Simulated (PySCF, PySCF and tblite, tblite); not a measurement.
# Al(py)H3 (C5H8AlN): a path driven as rotation about a bond, and NMR exchange, part 2 of 3

PySCF and tblite. Atoms count from 0. The steps go on from the part before.

## 12. Single-point energy, saddle of leg 1: PBE0/pcSseg-1

What the job is given:

```
{"job": {"kind": "sp", "xc": "PBE0", "basis": "pcSseg-1", "pop": false}, "charge": 0, "multiplicity": 1}
Al    -0.001382     0.020843    -2.557655
N      0.054906    -0.098698    -0.567312
C      1.041350     0.480321     0.098951
C      1.042908     0.574305     1.478918
C     -0.031524     0.043441     2.178564
C     -1.065795    -0.552532     1.470874
C     -0.978606    -0.599092     0.091245
H      1.841028     0.866031    -0.519544
H      1.862726     1.049165     1.994042
H     -0.063157     0.094942     3.256563
H     -1.919220    -0.971810     1.979615
H     -1.739998    -1.047576    -0.533204
H      1.544006     0.003417    -2.861604
H     -0.743337     1.409869    -2.638742
H     -0.843904    -1.272626    -2.870712
```

Output:

```text
coarse grid: 13080 points
cycle   1  E = -492.0070373700  dE =  1.017e+00  |g| = 2.561e-01  |ddm| = 3.578e+00
cycle   2  E = -492.0192466709  dE = -1.221e-02  |g| = 2.057e-01  |ddm| = 5.664e-01
cycle   3  E = -492.0283526666  dE = -9.106e-03  |g| = 7.152e-02  |ddm| = 1.933e-01
cycle   4  E = -492.0296041771  dE = -1.252e-03  |g| = 2.217e-02  |ddm| = 8.872e-02
cycle   5  E = -492.0297241876  dE = -1.200e-04  |g| = 1.038e-02  |ddm| = 2.948e-02
cycle   6  E = -492.0297468752  dE = -2.269e-05  |g| = 2.167e-03  |ddm| = 7.346e-03
cycle   7  E = -492.0297479073  dE = -1.032e-06  |g| = 4.553e-04  |ddm| = 1.900e-03
final grid: 121904 points
cycle   8  E = -492.0679853777  dE = -2.689e-05  |g| = 6.108e-03  |ddm| = 3.541e-02
cycle   9  E = -492.0679844165  dE =  9.612e-07  |g| = 6.621e-03  |ddm| = 1.208e-02
cycle  10  E = -492.0679950001  dE = -1.058e-05  |g| = 1.007e-03  |ddm| = 5.977e-03
cycle  11  E = -492.0679951986  dE = -1.985e-07  |g| = 3.333e-04  |ddm| = 8.967e-04
cycle  12  E = -492.0679952233  dE = -2.472e-08  |g| = 7.381e-05  |ddm| = 3.209e-04
cycle  13  E = -492.0679952244  dE = -1.075e-09  |g| = 3.250e-05  |ddm| = 8.848e-05
cycle  14  E = -492.0679952247  dE = -2.864e-10  |g| = 3.959e-06  |ddm| = 2.969e-05
converged SCF energy = -492.0679952247
```

Run time: 12 s. Hardware: 1 thread of Intel Xeon Platinum 8375C at 2.90GHz, shared host; peak memory 0.6 GiB.

In short: HOMO -7.15 eV, LUMO -2.09 eV; dipole 7.02 D.

Single-point energy, minimum 1: PBE0/pcSseg-1:

What the job is given:

```
{"job": {"kind": "sp", "xc": "PBE0", "basis": "pcSseg-1", "pop": false}, "charge": 0, "multiplicity": 1}
Al     0.085189     0.048779    -2.558594
N     -0.092458    -0.072258    -0.576511
C      0.862786     0.608438     0.035030
C      0.950520     0.681235     1.412173
C     -0.003851     0.013010     2.168228
C     -1.001658    -0.697423     1.518114
C     -1.006554    -0.712287     0.133296
H      1.561783     1.097133    -0.633429
H      1.740719     1.243404     1.883693
H      0.030842     0.046350     3.246884
H     -1.759171    -1.227981     2.072716
H     -1.750333    -1.242832    -0.445048
H      1.541465    -0.545905    -2.683893
H     -0.021623     1.617887    -2.688173
H     -1.142412    -0.838090    -2.980711
```

Output:

```text
coarse grid: 13080 points
cycle   1  E = -492.0054710782  dE =  1.027e+00  |g| = 2.568e-01  |ddm| = 3.580e+00
cycle   2  E = -492.0176492440  dE = -1.218e-02  |g| = 2.070e-01  |ddm| = 5.575e-01
cycle   3  E = -492.0268693482  dE = -9.220e-03  |g| = 7.123e-02  |ddm| = 1.936e-01
cycle   4  E = -492.0281082408  dE = -1.239e-03  |g| = 2.143e-02  |ddm| = 8.740e-02
cycle   5  E = -492.0282189839  dE = -1.107e-04  |g| = 1.047e-02  |ddm| = 2.920e-02
cycle   6  E = -492.0282423469  dE = -2.336e-05  |g| = 2.172e-03  |ddm| = 7.536e-03
cycle   7  E = -492.0282433801  dE = -1.033e-06  |g| = 4.665e-04  |ddm| = 1.873e-03
final grid: 121904 points
cycle   8  E = -492.0664646864  dE = -2.685e-05  |g| = 5.975e-03  |ddm| = 3.494e-02
cycle   9  E = -492.0664640257  dE =  6.607e-07  |g| = 6.380e-03  |ddm| = 1.168e-02
cycle  10  E = -492.0664739905  dE = -9.965e-06  |g| = 8.583e-04  |ddm| = 5.764e-03
cycle  11  E = -492.0664741263  dE = -1.358e-07  |g| = 3.296e-04  |ddm| = 7.748e-04
cycle  12  E = -492.0664741498  dE = -2.350e-08  |g| = 7.112e-05  |ddm| = 3.066e-04
cycle  13  E = -492.0664741508  dE = -9.884e-10  |g| = 3.391e-05  |ddm| = 8.899e-05
cycle  14  E = -492.0664741511  dE = -3.103e-10  |g| = 4.579e-06  |ddm| = 3.140e-05
converged SCF energy = -492.0664741511
```

Wall time 15 s (1 thread of Intel Xeon Platinum 8375C at 2.90GHz, shared host); peak memory 0.6 GiB.

In short: HOMO -7.14 eV, LUMO -2.09 eV; dipole 7.01 D.

Single-point energy, minimum 2: PBE0/pcSseg-1:

What the job is given:

```
{"job": {"kind": "sp", "xc": "PBE0", "basis": "pcSseg-1", "pop": false}, "charge": 0, "multiplicity": 1}
Al    -0.017132    -0.074770    -2.557462
N      0.083054     0.094652    -0.573670
C      0.790685     0.945840     0.149934
C      0.759355     0.933447     1.534414
C     -0.041452    -0.003926     2.169254
C     -0.779739    -0.892886     1.398783
C     -0.683225    -0.803219     0.023260
H      1.389678     1.644967    -0.416968
H      1.346952     1.638770     2.100191
H     -0.090324    -0.042721     3.247161
H     -1.413029    -1.635107     1.857938
H     -1.221160    -1.454160    -0.655820
H      0.476693    -1.569494    -2.669354
H      0.961320     1.086700    -2.963667
H     -1.572562     0.140197    -2.715837
```

Output:

```text
coarse grid: 13080 points
cycle   1  E = -492.0056678813  dE =  1.027e+00  |g| = 2.568e-01  |ddm| = 3.580e+00
cycle   2  E = -492.0178494810  dE = -1.218e-02  |g| = 2.069e-01  |ddm| = 5.575e-01
cycle   3  E = -492.0270602009  dE = -9.211e-03  |g| = 7.124e-02  |ddm| = 1.935e-01
cycle   4  E = -492.0282994113  dE = -1.239e-03  |g| = 2.143e-02  |ddm| = 8.741e-02
cycle   5  E = -492.0284101830  dE = -1.108e-04  |g| = 1.047e-02  |ddm| = 2.920e-02
cycle   6  E = -492.0284335385  dE = -2.336e-05  |g| = 2.171e-03  |ddm| = 7.534e-03
cycle   7  E = -492.0284345709  dE = -1.032e-06  |g| = 4.666e-04  |ddm| = 1.873e-03
final grid: 121904 points
cycle   8  E = -492.0663996698  dE = -2.722e-05  |g| = 5.946e-03  |ddm| = 3.554e-02
cycle   9  E = -492.0663991541  dE =  5.157e-07  |g| = 6.294e-03  |ddm| = 1.166e-02
cycle  10  E = -492.0664089284  dE = -9.774e-06  |g| = 7.830e-04  |ddm| = 5.707e-03
cycle  11  E = -492.0664090379  dE = -1.095e-07  |g| = 3.228e-04  |ddm| = 7.127e-04
cycle  12  E = -492.0664090601  dE = -2.221e-08  |g| = 6.846e-05  |ddm| = 2.933e-04
cycle  13  E = -492.0664090609  dE = -8.879e-10  |g| = 3.484e-05  |ddm| = 8.962e-05
cycle  14  E = -492.0664090613  dE = -3.325e-10  |g| = 4.817e-06  |ddm| = 3.232e-05
converged SCF energy = -492.0664090613
```

It took 15 s on 1 thread of Intel Xeon Platinum 8375C at 2.90GHz, shared host; peak memory 0.6 GiB.

Key values: HOMO -7.13 eV, LUMO -2.09 eV; dipole 7.00 D.

## 13. Single-point energy, saddle of leg 3: PBE0/pcSseg-1

What the job is given:

```
{"job": {"kind": "sp", "xc": "PBE0", "basis": "pcSseg-1", "pop": false}, "charge": 0, "multiplicity": 1}
Al    -0.001859     0.012759    -2.557706
N      0.098229    -0.060508    -0.566839
C      0.674299     0.927477     0.099696
C      0.624643     1.012916     1.479327
C     -0.056841     0.026649     2.178318
C     -0.666233    -0.999549     1.470305
C     -0.562246    -1.000293     0.091052
H      1.186460     1.653145    -0.518281
H      1.106650     1.828396     1.994700
H     -0.113618     0.058236     3.256055
H     -1.208528    -1.780949     1.978518
H     -1.005715    -1.764452    -0.533598
H     -0.105288    -1.527926    -2.868346
H      1.356834     0.750805    -2.857997
H     -1.326786     0.863296    -2.645204
```

Output:

```text
coarse grid: 13080 points
cycle   1  E = -492.0069710484  dE =  1.017e+00  |g| = 2.561e-01  |ddm| = 3.578e+00
cycle   2  E = -492.0191755998  dE = -1.220e-02  |g| = 2.058e-01  |ddm| = 5.664e-01
cycle   3  E = -492.0282851401  dE = -9.110e-03  |g| = 7.155e-02  |ddm| = 1.934e-01
cycle   4  E = -492.0295380384  dE = -1.253e-03  |g| = 2.221e-02  |ddm| = 8.884e-02
cycle   5  E = -492.0296586002  dE = -1.206e-04  |g| = 1.037e-02  |ddm| = 2.950e-02
cycle   6  E = -492.0296812430  dE = -2.264e-05  |g| = 2.167e-03  |ddm| = 7.337e-03
cycle   7  E = -492.0296822754  dE = -1.032e-06  |g| = 4.551e-04  |ddm| = 1.901e-03
final grid: 121904 points
cycle   8  E = -492.0679770488  dE = -2.725e-05  |g| = 6.104e-03  |ddm| = 3.582e-02
cycle   9  E = -492.0679761716  dE =  8.772e-07  |g| = 6.588e-03  |ddm| = 1.204e-02
cycle  10  E = -492.0679866846  dE = -1.051e-05  |g| = 9.620e-04  |ddm| = 5.939e-03
cycle  11  E = -492.0679868620  dE = -1.774e-07  |g| = 3.345e-04  |ddm| = 8.562e-04
cycle  12  E = -492.0679868866  dE = -2.460e-08  |g| = 7.424e-05  |ddm| = 3.176e-04
cycle  13  E = -492.0679868877  dE = -1.106e-09  |g| = 3.299e-05  |ddm| = 9.099e-05
cycle  14  E = -492.0679868879  dE = -2.934e-10  |g| = 3.943e-06  |ddm| = 3.025e-05
converged SCF energy = -492.0679868879
```

It took 13 s on 1 thread of Intel Xeon Platinum 8375C at 2.90GHz, shared host; peak memory 0.6 GiB.

In short: HOMO -7.15 eV, LUMO -2.09 eV; dipole 7.02 D.

## 14. Barriers, rates and exchange

What the job is given:

```
{"job": {"charge": 0, "mult": 1, "kind": "path", "smiles": "[H][Al]([H])([H])<-[n]1ccccc1", "motion": "rotation", "what": "turn of a flat ligand about its bond to the metal", "atoms": [0, 1], "drives": [{"terms": [["t", [12, 0, 1, 2], 0.16666666666666666], ["t", [12, 0, 1, 6], 0.16666666666666666], ["t", [13, 0, 1, 2], 0.16666666666666666], ["t", [13, 0, 1, 6], 0.16666666666666666], ["t", [14, 0, 1, 2], 0.16666666666666666], ["t", [14, 0, 1, 6], 0.16666666666666666]], "by": 180, "n": 12}], "study": "path", "level": {"kind": "nmr", "xc": "PBE0", "basis": "pcSseg-1"}, "fields": [80, 250, 500], "first": 4, "seed": 5}, "charge": 0, "multiplicity": 1}
Al    -0.057192    -0.048152    -2.554321
N      0.117843     0.039738    -0.570397
C      1.152111     0.437526     0.151402
C      1.121303     0.440834     1.535913
C     -0.033215     0.011402     2.172790
C     -1.112449    -0.405200     1.404303
C     -0.987446    -0.371903     0.028528
H      2.014920     0.756689    -0.416706
H      1.978540     0.770948     2.100659
H     -0.092571     0.001174     3.250802
H     -2.025831    -0.746061     1.865197
H     -1.776285    -0.676395    -0.649121
H      1.365714     0.482292    -2.961008
H     -1.304926     0.906392    -2.703795
H     -0.364919    -1.591284    -2.676157
```

Output:

```text
stationary points (kcal/mol above the start)
  n  kind          group   xTB      DFT    lowest mode
  0  minimum      Cs       0.00     0.00      59.9
  1  saddle       Cs       0.27    -0.97     -67.1
  2  intermediate Cs       0.00    -0.01      59.9
  3  saddle       Cs       0.27    -0.98     -66.9
  4  intermediate Cs       0.00     0.04      59.9
  5  saddle       Cs       0.27    -0.97     -67.1
  6  minimum      Cs       0.00     0.00      60.1

GFN2-xTB energies: T/K, barrier G, reaction G (kcal/mol), k forward, k back (1/s)
 150.00     0.33     0.00   6.94e+11   6.99e+11
 200.00     0.43     0.00   9.41e+11   9.47e+11
 250.00     0.55     0.00   1.15e+12   1.16e+12
 298.15     0.67     0.00   1.33e+12   1.34e+12
 350.00     0.82     0.00    1.5e+12   1.51e+12
 400.00     0.97     0.00   1.64e+12   1.65e+12
 500.00     1.29     0.00    1.9e+12    1.9e+12

PBE0/pcSseg-1 + D3(BJ) energies: T/K, barrier G, reaction G (kcal/mol), k forward, k back (1/s)
 150.00    -0.91     0.00   4.51e+13   4.54e+13
 200.00    -0.81     0.00   2.15e+13   2.17e+13
 250.00    -0.69     0.00   1.41e+13   1.42e+13
 298.15    -0.56     0.00   1.09e+13   1.09e+13
 350.00    -0.42     0.00   8.97e+12   9.01e+12
 400.00    -0.27     0.00   7.87e+12    7.9e+12
 500.00     0.05     0.00   6.63e+12   6.66e+12
```

Barriers by level (kcal/mol; entropies in cal/(mol K)). Zero-point and thermal terms come from xTB in every row. ΔG‡ leaves symmetry out; the rate counts equivalent paths (a factor of 2) and all 3 saddles; effective ΔG‡, where given, is the barrier that would give that rate by Eyring's equation alone:

```csv
level,ΔE‡,with zero-point,ΔH‡,ΔS‡,ΔG‡ (298 K),ΔE of reaction,k at 298 K (1/s),effective ΔG‡
GFN2-xTB,0.27,0.16,-0.33,-3.4,0.67,0.00,1.3e+12,0.91
PBE0/pcSseg-1 + D3(BJ),-0.97,-1.08,-1.57,-3.4,-0.56,0.00,–,–
```

Where the barrier is not positive, the rates in the log have no meaning.

## 15. Shieldings, start: PBE0/IGLO-II

What the job is given:

```
{"job": {"kind": "nmr", "xc": "PBE0", "basis": "IGLO-II", "pop": false}, "charge": 0, "multiplicity": 1}
Al    -0.057192    -0.048152    -2.554321
N      0.117843     0.039738    -0.570397
C      1.152111     0.437526     0.151402
C      1.121303     0.440834     1.535913
C     -0.033215     0.011402     2.172790
C     -1.112449    -0.405200     1.404303
C     -0.987446    -0.371903     0.028528
H      2.014920     0.756689    -0.416706
H      1.978540     0.770948     2.100659
H     -0.092571     0.001174     3.250802
H     -2.025831    -0.746061     1.865197
H     -1.776285    -0.676395    -0.649121
H      1.365714     0.482292    -2.961008
H     -1.304926     0.906392    -2.703795
H     -0.364919    -1.591284    -2.676157
```

Output:

```text
coarse grid: 13080 points
cycle   1  E = -492.1324111810  dE =  1.015e+00  |g| = 2.910e-01  |ddm| = 3.200e+00
cycle   2  E = -492.1450402983  dE = -1.263e-02  |g| = 2.163e-01  |ddm| = 4.922e-01
cycle   3  E = -492.1542579652  dE = -9.218e-03  |g| = 8.546e-02  |ddm| = 1.800e-01
cycle   4  E = -492.1559650012  dE = -1.707e-03  |g| = 2.278e-02  |ddm| = 7.498e-02
cycle   5  E = -492.1560818578  dE = -1.169e-04  |g| = 1.248e-02  |ddm| = 2.620e-02
cycle   6  E = -492.1561154866  dE = -3.363e-05  |g| = 2.250e-03  |ddm| = 7.583e-03
cycle   7  E = -492.1561165606  dE = -1.074e-06  |g| = 5.177e-04  |ddm| = 1.693e-03
final grid: 121904 points
cycle   8  E = -492.1522158811  dE = -7.290e-05  |g| = 5.773e-03  |ddm| = 2.630e-02
cycle   9  E = -492.1522155030  dE =  3.781e-07  |g| = 5.892e-03  |ddm| = 8.467e-03
cycle  10  E = -492.1522237935  dE = -8.290e-06  |g| = 9.267e-04  |ddm| = 4.466e-03
cycle  11  E = -492.1522239268  dE = -1.333e-07  |g| = 4.799e-04  |ddm| = 8.031e-04
cycle  12  E = -492.1522239783  dE = -5.152e-08  |g| = 8.131e-05  |ddm| = 3.533e-04
cycle  13  E = -492.1522239796  dE = -1.260e-09  |g| = 4.138e-05  |ddm| = 8.516e-05
cycle  14  E = -492.1522239801  dE = -4.474e-10  |g| = 5.559e-06  |ddm| = 3.143e-05
converged SCF energy = -492.1522239801

GIAO shielding tensors (ppm)
atom      isotropic    diamagn.    paramagn.     s11        s22        s33       span
  0 Al     419.461     796.789    -377.329    395.374    417.759    445.249     49.875
  1 N      -14.971     325.144    -340.114   -190.334   -137.500    282.922    473.256
  2 C       38.285     254.157    -215.872    -64.652     21.453    158.055    222.707
  3 C       59.262     255.280    -196.018    -51.175     47.330    181.632    232.807
  4 C       43.751     253.635    -209.884    -72.000     16.269    186.984    258.984
  5 C       60.299     255.043    -194.744    -49.495     48.280    182.110    231.605
  6 C       33.638     255.366    -221.728    -68.292     12.883    156.324    224.616
  7 H       23.134      31.744      -8.610     18.740     23.009     27.653      8.913
  8 H       24.378      30.361      -5.983     21.626     24.204     27.305      5.679
  9 H       23.935      29.319      -5.384     21.203     23.635     26.968      5.764
 10 H       24.380      30.606      -6.226     21.526     24.243     27.369      5.843
 11 H       22.778      32.227      -9.449     17.940     21.720     28.674     10.734
 12 H       27.231      29.989      -2.759     23.537     26.984     31.171      7.634
 13 H       27.125      29.888      -2.763     24.070     26.480     30.823      6.753
 14 H       27.124      29.889      -2.765     24.063     26.488     30.821      6.758
```

It took 31 s on 1 thread of Intel Xeon Platinum 8375C at 2.90GHz, shared host; peak memory 0.87 GiB.

In short: HOMO -7.12 eV, LUMO -2.05 eV; dipole 7.04 D.

## 16. Single-point energy, saddle of leg 2: PBE0/IGLO-II

What the job is given:

```
{"job": {"kind": "sp", "xc": "PBE0", "basis": "IGLO-II", "pop": false}, "charge": 0, "multiplicity": 1}
Al     0.049168    -0.028475    -2.557122
N     -0.068605     0.079866    -0.568809
C      0.794468     0.826700     0.101707
C      0.867642     0.808193     1.482823
C      0.005212    -0.026788     2.179066
C     -0.889098    -0.813558     1.467066
C     -0.888334    -0.726802     0.086613
H      1.428619     1.450475    -0.514371
H      1.579381     1.430655     2.001402
H      0.030884    -0.065076     3.257786
H     -1.571323    -1.477944     1.973143
H     -1.554686    -1.303610    -0.541136
H      1.118236    -1.186147    -2.616336
H      0.543970     1.434420    -2.867017
H     -1.445533    -0.401907    -2.884815
```

Output:

```text
coarse grid: 13080 points
cycle   1  E = -492.1341037525  dE =  1.006e+00  |g| = 2.904e-01  |ddm| = 3.198e+00
cycle   2  E = -492.1467323962  dE = -1.263e-02  |g| = 2.151e-01  |ddm| = 4.963e-01
cycle   3  E = -492.1558309622  dE = -9.099e-03  |g| = 8.591e-02  |ddm| = 1.801e-01
cycle   4  E = -492.1575628338  dE = -1.732e-03  |g| = 2.388e-02  |ddm| = 7.663e-02
cycle   5  E = -492.1576944284  dE = -1.316e-04  |g| = 1.247e-02  |ddm| = 2.667e-02
cycle   6  E = -492.1577274128  dE = -3.298e-05  |g| = 2.244e-03  |ddm| = 7.380e-03
cycle   7  E = -492.1577284855  dE = -1.073e-06  |g| = 5.056e-04  |ddm| = 1.705e-03
final grid: 121904 points
cycle   8  E = -492.1538281091  dE = -7.654e-05  |g| = 5.819e-03  |ddm| = 2.702e-02
cycle   9  E = -492.1538279798  dE =  1.293e-07  |g| = 5.856e-03  |ddm| = 8.605e-03
cycle  10  E = -492.1538362463  dE = -8.267e-06  |g| = 8.270e-04  |ddm| = 4.434e-03
cycle  11  E = -492.1538363371  dE = -9.076e-08  |g| = 4.813e-04  |ddm| = 6.965e-04
cycle  12  E = -492.1538363865  dE = -4.943e-08  |g| = 8.247e-05  |ddm| = 3.362e-04
cycle  13  E = -492.1538363878  dE = -1.322e-09  |g| = 4.200e-05  |ddm| = 8.953e-05
cycle  14  E = -492.1538363883  dE = -4.684e-10  |g| = 3.908e-06  |ddm| = 3.042e-05
converged SCF energy = -492.1538363883
```

Run time: 17 s. Hardware: 1 thread of Intel Xeon Platinum 8375C at 2.90GHz, shared host; peak memory 0.67 GiB.

In short: HOMO -7.13 eV, LUMO -2.05 eV; dipole 7.06 D.

Single-point energy, saddle of leg 1: PBE0/IGLO-II:

What the job is given:

```
{"job": {"kind": "sp", "xc": "PBE0", "basis": "IGLO-II", "pop": false}, "charge": 0, "multiplicity": 1}
Al    -0.001382     0.020843    -2.557655
N      0.054906    -0.098698    -0.567312
C      1.041350     0.480321     0.098951
C      1.042908     0.574305     1.478918
C     -0.031524     0.043441     2.178564
C     -1.065795    -0.552532     1.470874
C     -0.978606    -0.599092     0.091245
H      1.841028     0.866031    -0.519544
H      1.862726     1.049165     1.994042
H     -0.063157     0.094942     3.256563
H     -1.919220    -0.971810     1.979615
H     -1.739998    -1.047576    -0.533204
H      1.544006     0.003417    -2.861604
H     -0.743337     1.409869    -2.638742
H     -0.843904    -1.272626    -2.870712
```

Output:

```text
coarse grid: 13080 points
cycle   1  E = -492.1344272165  dE =  1.005e+00  |g| = 2.904e-01  |ddm| = 3.197e+00
cycle   2  E = -492.1470524495  dE = -1.263e-02  |g| = 2.151e-01  |ddm| = 4.962e-01
cycle   3  E = -492.1561593266  dE = -9.107e-03  |g| = 8.575e-02  |ddm| = 1.800e-01
cycle   4  E = -492.1578834129  dE = -1.724e-03  |g| = 2.371e-02  |ddm| = 7.632e-02
cycle   5  E = -492.1580126746  dE = -1.293e-04  |g| = 1.246e-02  |ddm| = 2.658e-02
cycle   6  E = -492.1580457261  dE = -3.305e-05  |g| = 2.248e-03  |ddm| = 7.403e-03
cycle   7  E = -492.1580468020  dE = -1.076e-06  |g| = 5.063e-04  |ddm| = 1.706e-03
final grid: 121904 points
cycle   8  E = -492.1538118978  dE = -7.128e-05  |g| = 5.860e-03  |ddm| = 2.596e-02
cycle   9  E = -492.1538114919  dE =  4.058e-07  |g| = 6.001e-03  |ddm| = 8.655e-03
cycle  10  E = -492.1538200810  dE = -8.589e-06  |g| = 9.515e-04  |ddm| = 4.532e-03
cycle  11  E = -492.1538202200  dE = -1.390e-07  |g| = 4.830e-04  |ddm| = 7.876e-04
cycle  12  E = -492.1538202716  dE = -5.157e-08  |g| = 8.306e-05  |ddm| = 3.521e-04
cycle  13  E = -492.1538202730  dE = -1.355e-09  |g| = 4.079e-05  |ddm| = 8.674e-05
cycle  14  E = -492.1538202734  dE = -4.309e-10  |g| = 4.046e-06  |ddm| = 2.947e-05
converged SCF energy = -492.1538202734
```

Wall time 16 s (1 thread of Intel Xeon Platinum 8375C at 2.90GHz, shared host); peak memory 0.64 GiB.

Key values: HOMO -7.13 eV, LUMO -2.05 eV; dipole 7.06 D.

**Single-point energy, minimum 1: PBE0/IGLO-II**

What the job is given:

```
{"job": {"kind": "sp", "xc": "PBE0", "basis": "IGLO-II", "pop": false}, "charge": 0, "multiplicity": 1}
Al     0.085189     0.048779    -2.558594
N     -0.092458    -0.072258    -0.576511
C      0.862786     0.608438     0.035030
C      0.950520     0.681235     1.412173
C     -0.003851     0.013010     2.168228
C     -1.001658    -0.697423     1.518114
C     -1.006554    -0.712287     0.133296
H      1.561783     1.097133    -0.633429
H      1.740719     1.243404     1.883693
H      0.030842     0.046350     3.246884
H     -1.759171    -1.227981     2.072716
H     -1.750333    -1.242832    -0.445048
H      1.541465    -0.545905    -2.683893
H     -0.021623     1.617887    -2.688173
H     -1.142412    -0.838090    -2.980711
```

Output:

```text
coarse grid: 13080 points
cycle   1  E = -492.1326691421  dE =  1.014e+00  |g| = 2.910e-01  |ddm| = 3.201e+00
cycle   2  E = -492.1452739755  dE = -1.260e-02  |g| = 2.165e-01  |ddm| = 4.921e-01
cycle   3  E = -492.1545053842  dE = -9.231e-03  |g| = 8.551e-02  |ddm| = 1.802e-01
cycle   4  E = -492.1562149430  dE = -1.710e-03  |g| = 2.287e-02  |ddm| = 7.516e-02
cycle   5  E = -492.1563329534  dE = -1.180e-04  |g| = 1.248e-02  |ddm| = 2.625e-02
cycle   6  E = -492.1563665403  dE = -3.359e-05  |g| = 2.250e-03  |ddm| = 7.571e-03
cycle   7  E = -492.1563676148  dE = -1.075e-06  |g| = 5.181e-04  |ddm| = 1.694e-03
final grid: 121904 points
cycle   8  E = -492.1522290837  dE = -7.198e-05  |g| = 5.777e-03  |ddm| = 2.408e-02
cycle   9  E = -492.1522288860  dE =  1.977e-07  |g| = 5.832e-03  |ddm| = 8.408e-03
cycle  10  E = -492.1522370932  dE = -8.207e-06  |g| = 8.157e-04  |ddm| = 4.406e-03
cycle  11  E = -492.1522371838  dE = -9.054e-08  |g| = 4.649e-04  |ddm| = 6.878e-04
cycle  12  E = -492.1522372298  dE = -4.598e-08  |g| = 8.165e-05  |ddm| = 3.283e-04
cycle  13  E = -492.1522372310  dE = -1.286e-09  |g| = 4.234e-05  |ddm| = 8.789e-05
cycle  14  E = -492.1522372315  dE = -4.761e-10  |g| = 4.316e-06  |ddm| = 3.131e-05
converged SCF energy = -492.1522372315
```

Wall time 17 s (1 thread of Intel Xeon Platinum 8375C at 2.90GHz, shared host); peak memory 0.67 GiB.

In short: HOMO -7.12 eV, LUMO -2.05 eV; dipole 7.04 D.

[end of part 2 of 3]
